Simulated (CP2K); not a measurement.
# GeSe (Germanium monoselenide) at Pade/SZV-MOLOPT-SR-GTH (core potential), part 2 of 2

CP2K 2026.2.

## 3. The doublet cation

The input, molecule.xyz:

```xyz
2

Ge     0.000000     0.000000     0.000000
Se     0.000000     0.000000     2.134629
```

The input, gas.inp:

```
&global
   project gas
   run_type ENERGY
   print_level MEDIUM
&end

&force_eval
   method Quickstep
   &dft
      basis_set_file_name BASIS_MOLOPT
      potential_file_name GTH_POTENTIALS
      charge 1
      multiplicity 2
      uks T
      &qs
         method GPW
         eps_default 1.0E-10
      &end
      &mgrid
         cutoff 400
         rel_cutoff 50
         ngrids 4
      &end
      &poisson
         periodic NONE
         poisson_solver MULTIPOLE
      &end
      &scf
         scf_guess ATOMIC
         eps_scf 1.0E-06
         max_scf 40
         &ot ON
            minimizer DIIS
            preconditioner FULL_SINGLE_INVERSE
         &end
         &outer_scf
            eps_scf 1.0E-06
            max_scf 8
         &end
      &end
      &xc
         &xc_functional PADE
         &end
      &end
      &print
         &moments
            periodic F
            reference COM
            max_moment 1
         &end
         &mo_cubes
            nlumo 5
            nhomo -1
            write_cube F
         &end
         &hirshfeld OFF
         &end
      &end
   &end
   &subsys
      &cell
         abc [angstrom] 7 7 9.1
         periodic NONE
      &end
      &topology
         coord_file_name molecule.xyz
         coord_file_format XYZ
         &center_coordinates
         &end
      &end
      &kind Ge
         basis_set SZV-MOLOPT-SR-GTH-q4
         potential GTH-PADE-q4
      &end
      &kind Se
         basis_set SZV-MOLOPT-SR-GTH-q6
         potential GTH-PADE-q6
      &end
   &end
&end
```

Launch:

```
$ OMP_NUM_THREADS=1 cp2k.psmp -i gas.inp -o gas.out
```

Output:

```text
CP2K| version string:                                       CP2K version 2026.2
 CP2K| Input file name                                                   gas.inp

 GLOBAL| Basis set file name                                        BASIS_MOLOPT
 GLOBAL| Potential file name                                      GTH_POTENTIALS
 GLOBAL| Coordinate file name                                       molecule.xyz
 GLOBAL| Method name                                                        CP2K
 GLOBAL| Project name                                                        gas
 GLOBAL| Run type                                                         ENERGY
 GLOBAL| FFT library                                                       FFTW3
 GLOBAL| Diagonalization library                                       ScaLAPACK
 GLOBAL| Global print level                                               MEDIUM
 GLOBAL| Total number of message passing processes                             1
 GLOBAL| Number of threads for this process                                    1
 GLOBAL| CPU model name                                                  UNKNOWN

 CELL| Volume [angstrom^3]:                                           445.900000
 CELL| Vector a [angstrom]:       7.000     0.000     0.000   |a| =     7.000000
 CELL| Vector b [angstrom]:       0.000     7.000     0.000   |b| =     7.000000
 CELL| Vector c [angstrom]:       0.000     0.000     9.100   |c| =     9.100000
 CELL| Angle (b,c), alpha [degree]:                                    90.000000
 CELL| Angle (a,c), beta  [degree]:                                    90.000000
 CELL| Angle (a,b), gamma [degree]:                                    90.000000
 CELL| Numerically orthorhombic:                                             YES
 CELL| Periodicity                                                          NONE

 GENERATE|  Preliminary Number of Bonds generated:                             0
 GENERATE|  Achieved consistency in connectivity generation.

 PW_GRID| Information for grid number                                          1
 PW_GRID| Cutoff [a.u.]                                                     38.4
 PW_GRID| spherical cutoff:                                                   NO
 PW_GRID|   Bounds   1              0      49                Points:          50
 PW_GRID|   Bounds   2              0      49                Points:          50
 PW_GRID|   Bounds   3              0      49                Points:          50
 PW_GRID| Volume element (a.u.^3)  0.2407E-01     Volume (a.u.^3)      3009.0824
 PW_GRID| Grid span                                                    HALFSPACE

 DFT| Spin unrestricted (spin-polarized) Kohn-Sham calculation               UKS
 DFT| Multiplicity                                                             2
 DFT| Number of spin states                                                    2
 DFT| Charge                                                                   1
 DFT| Self-interaction correction (SIC)                                       NO
 DFT| Cutoffs: density                                              1.000000E-10
 DFT|          gradient                                             1.000000E-10
 DFT|          tau                                                  1.000000E-10
 DFT|          cutoff_smoothing_range                               0.000000E+00
 DFT| XC density smoothing                                                  NONE
 DFT| XC derivatives                                                          PW

 FUNCTIONAL| PADE:

 QS| Method:                                                                 GPW
 QS| Density plane wave grid type                        NON-SPHERICAL FULLSPACE
 QS| Number of grid levels:                                                    4
 QS| Density cutoff [a.u.]:                                                200.0
 QS| Multi grid cutoff [a.u.]: 1) grid level                               200.0
 QS|                           2) grid level                                66.7
 QS|                           3) grid level                                22.2
 QS|                           4) grid level                                 7.4
 QS| Grid level progression factor:                                          3.0
 QS| Relative density cutoff [a.u.]:                                        25.0
 QS| Interaction thresholds: eps_pgf_orb:                                1.0E-05
 QS|                         eps_filter_matrix:                          0.0E+00
 QS|                         eps_core_charge:                            1.0E-12
 QS|                         eps_rho_gspace:                             1.0E-10
 QS|                         eps_rho_rspace:                             1.0E-10
 QS|                         eps_gvg_rspace:                             1.0E-05
 QS|                         eps_ppl:                                    1.0E-02
 QS|                         eps_ppnl:                                   1.0E-07

 ATOMIC KIND INFORMATION

  1. Atomic kind: Ge                                    Number of atoms:       1

     Orbital Basis Set                                      SZV-MOLOPT-SR-GTH-q4

       Number of orbital shell sets:                                           1
       Number of orbital shells:                                               2
       Number of primitive Cartesian functions:                                4
[... 132 lines left out ...]
  Step     Update method      Time    Convergence         Total energy    Change
[... 3 lines left out ...]
  Decoupling Energy:                                               0.1175172399
[... 3 lines left out ...]
  Decoupling Energy:                                               0.1176077074
[... 3 lines left out ...]
  Decoupling Energy:                                               0.1175188827
[... 3 lines left out ...]
  Decoupling Energy:                                               0.1176059181
[... 3 lines left out ...]
  Decoupling Energy:                                               0.1176472275
[... 3 lines left out ...]
  Decoupling Energy:                                               0.1176966046
[... 3 lines left out ...]
  Decoupling Energy:                                               0.1178176583
[... 3 lines left out ...]
  Decoupling Energy:                                               0.1179253836
[... 3 lines left out ...]
  Decoupling Energy:                                               0.1180729441
[... 3 lines left out ...]
  Decoupling Energy:                                               0.1181286011
[... 3 lines left out ...]
  Decoupling Energy:                                               0.1181640682
[... 3 lines left out ...]
  Decoupling Energy:                                               0.1181733909
[... 3 lines left out ...]
  Decoupling Energy:                                               0.1181920593
[... 3 lines left out ...]
  Decoupling Energy:                                               0.1182040161
[... 3 lines left out ...]
  Decoupling Energy:                                               0.1182064890
[... 3 lines left out ...]
  Decoupling Energy:                                               0.1182072400
[... 3 lines left out ...]
  Decoupling Energy:                                               0.1182078708
[... 3 lines left out ...]
  Decoupling Energy:                                               0.1182081738
[... 3 lines left out ...]
  Decoupling Energy:                                               0.1182081305
[... 3 lines left out ...]
  Decoupling Energy:                                               0.1182081802
[... 12 lines left out ...]
  Hartree energy:                                              12.12236120610477
[... 2 lines left out ...]
  Total energy:                                               -12.99267426663097
[... 15 lines left out ...]
  Step     Update method      Time    Convergence         Total energy    Change
[... 3 lines left out ...]
  Decoupling Energy:                                               0.1182081877
[... 3 lines left out ...]
  Decoupling Energy:                                               0.1182081502
[... 3 lines left out ...]
  Decoupling Energy:                                               0.1182082293
     6 OT DIIS     0.80E-01    0.3     0.00002717       -12.9926745140 -6.31E-08
  Decoupling Energy:                                               0.1182082857
     7 OT DIIS     0.80E-01    0.3     0.00001700       -12.9926746635 -1.49E-07
  Decoupling Energy:                                               0.1182082559
     8 OT DIIS     0.80E-01    0.3     0.00000759       -12.9926747096 -4.61E-08
  Decoupling Energy:                                               0.1182082301
     9 OT DIIS     0.80E-01    0.3     0.00000545       -12.9926747117 -2.08E-09
  Decoupling Energy:                                               0.1182082259
    10 OT DIIS     0.80E-01    0.3     0.00000348       -12.9926747127 -1.00E-09
  Decoupling Energy:                                               0.1182082348
    11 OT DIIS     0.80E-01    0.3     0.00000219       -12.9926747130 -2.78E-10
  Decoupling Energy:                                               0.1182082367
    12 OT DIIS     0.80E-01    0.3     0.00000152       -12.9926747130 -6.72E-11
  Decoupling Energy:                                               0.1182082415
    13 OT DIIS     0.80E-01    0.3     0.00000072       -12.9926747131 -4.49E-11

  *** SCF run converged in    13 steps ***

  Electronic density on regular grids:         -8.9999999999        0.0000000001
  Core density on regular grids:                9.9999999976       -0.0000000024
  Total charge density on r-space grids:        0.9999999977
  Total charge density g-space grids:           0.9999999977

  Overlap energy of the core charge distribution:               0.00000033364635
  Self energy of the core charge distribution:                -28.27093773768714
  Core Hamiltonian energy:                                      5.92688208895242
  Hartree energy:                                              12.12236483594703
  Exchange-correlation energy:                                 -2.77098423392545

  Total energy:                                               -12.99267471306679

  outer SCF iter =    2 RMS gradient =   0.72E-06 energy =        -12.9926747131
  outer SCF loop converged in   2 iterations or   53 steps

  Integrated spin density:                                          1.0000000000
  Integrated absolute spin density:                                 1.0304363352
  Ideal and single determinant S**2 :                    0.750000       0.752853

 !-----------------------------------------------------------------------------!
                     Mulliken Population Analysis

 #  Atom  Element  Kind  Atomic population (alpha,beta) Net charge  Spin moment
       1     Ge       1         1.855287     1.276020     0.868693     0.579267
       2     Se       2         3.144713     2.723980     0.131307     0.420733
 # Total charge and spin        5.000000     4.000000     1.000000     1.000000

 !-----------------------------------------------------------------------------!

 ELECTRIC/MAGNETIC MOMENTS
  Reference Point [Bohr]              6.61404147      6.61404147      8.68233709
  Charges
    Electronic=     -9.00000000    Core=    10.00000000    Total=     1.00000000
  Dipoles are based on the traditional operator.
  Dipole moment [Debye]
    X=  0.2690800E-04 Y=  0.4254686E-04 Z= -0.3626141E+01  Total=      3.6261410

  Eigenvalues of the occupied subspace spin            1
 ---------------------------------------------
      -0.94558196     -0.71692317     -0.52914517     -0.49958461
      -0.49958449
 Fermi Energy [eV] :  -13.594385

  Eigenvalues of the occupied subspace spin            2
 ---------------------------------------------
      -0.93138712     -0.69124806     -0.49030788     -0.49030777
 Fermi Energy [eV] :  -13.341953

  Using OT eigensolver for additional unoccupied orbitals spin            1
  Lowest Eigenvalues of the unoccupied subspace spin            1
 -----------------------------------------------------
 OT| Eigensolver reached convergence in 1 iterations
      -0.35896455     -0.35896436     -0.18107607

  Using OT eigensolver for additional unoccupied orbitals spin            2
  Lowest Eigenvalues of the unoccupied subspace spin            2
 -----------------------------------------------------
 OT| Eigensolver reached convergence in 1 iterations
      -0.48838521     -0.34196326     -0.34196302     -0.15446078

 HOMO - LUMO gap [eV] :    3.826463
 HOMO - LUMO gap [eV] :    0.052316

 ENERGY| Total FORCE_EVAL ( QS ) energy [hartree]            -12.992674713066789

 MEMORY| Estimated peak process memory [MiB]                                 491

 -------------------------------------------------------------------------------
 ----                             MULTIGRID INFO                            ----
 -------------------------------------------------------------------------------
 count for grid        1:            326          cutoff [a.u.]          200.00
 count for grid        2:            510          cutoff [a.u.]           66.67
 count for grid        3:            217          cutoff [a.u.]           22.22
 count for grid        4:             83          cutoff [a.u.]            7.41
 total gridlevel count  :           1136

 -------------------------------------------------------------------------------
 -                                                                             -
 -                                T I M I N G                                  -
 -                                                                             -
 -------------------------------------------------------------------------------
 SUBROUTINE                       CALLS  ASD         SELF TIME        TOTAL TIME
                                MAXIMUM       AVERAGE  MAXIMUM  AVERAGE  MAXIMUM
 CP2K                                 1  1.0    0.060    0.060   17.529   17.529
 qs_energies                          1  2.0    0.000    0.000   17.292   17.292
 scf_env_do_scf                       1  3.0    0.000    0.000   17.086   17.086
 scf_env_do_scf_inner_loop           53  4.0    0.003    0.003   16.635   16.635
 qs_ks_update_qs_env                 55  5.0    0.000    0.000   10.723   10.723
 rebuild_ks_matrix                   53  6.0    0.000    0.000   10.721   10.721
 qs_ks_build_kohn_sham_matrix        53  7.0    0.005    0.005   10.721   10.721
 fft_wrap_pw1pw2                   1018  9.3    0.011    0.011    9.416    9.416
 fft_wrap_pw1pw2_200                376 10.0    0.072    0.072    8.689    8.689
 qs_rho_update_rho_low               54  5.0    0.000    0.000    5.984    5.984
 calculate_rho_elec                 108  6.0    0.307    0.307    5.984    5.984
 fft3d_s                           1019 11.3    5.816    5.816    5.825    5.825
 density_rs2pw                      108  7.0    0.004    0.004    5.494    5.494
 qs_vxc_create                       53  8.0    0.001    0.001    4.878    4.878
 xc_vxc_pw_create                    53  9.0    0.151    0.151    4.878    4.878
 -------------------------------------------------------------------------------

 -------------------------------------------------------------------------------
```

Run time: 18 s. Hardware: 1 thread of Arm Neoverse V2, shared host; peak memory 0.48 GiB.

## 4. Results

The summary covers parts 1 to 2.

Level: Pade/SZV-MOLOPT-SR-GTH (core potential).

| quantity | value |
| --- | --- |
| singlet GeSe: total energy | -13.33444 Eh |
| singlet GeSe: dipole moment | 2.76 D |
| singlet GeSe: HOMO energy | -5.22 eV |
| singlet GeSe: LUMO energy | -1.47 eV |
| singlet GeSe: HOMO–LUMO gap | 3.75 eV |
| doublet cation: total energy | -12.99267 Eh |
| doublet cation: HOMO energy (highest over α and β) | -13.34 eV |
| doublet cation: LUMO energy (lowest over α and β) | -13.29 eV |
| doublet cation: ⟨S²⟩ | 0.753 |
| vertical ionisation energy (to the doublet cation) | 9.300 eV |

**Reading.** The vertical ionisation energy comes to 9.30 eV (214 kcal/mol). The negative HOMO energy of the first species, 5.22 eV, lies 4.08 eV below that difference. In a minimal basis such a difference can be off by several eV, whatever the method.
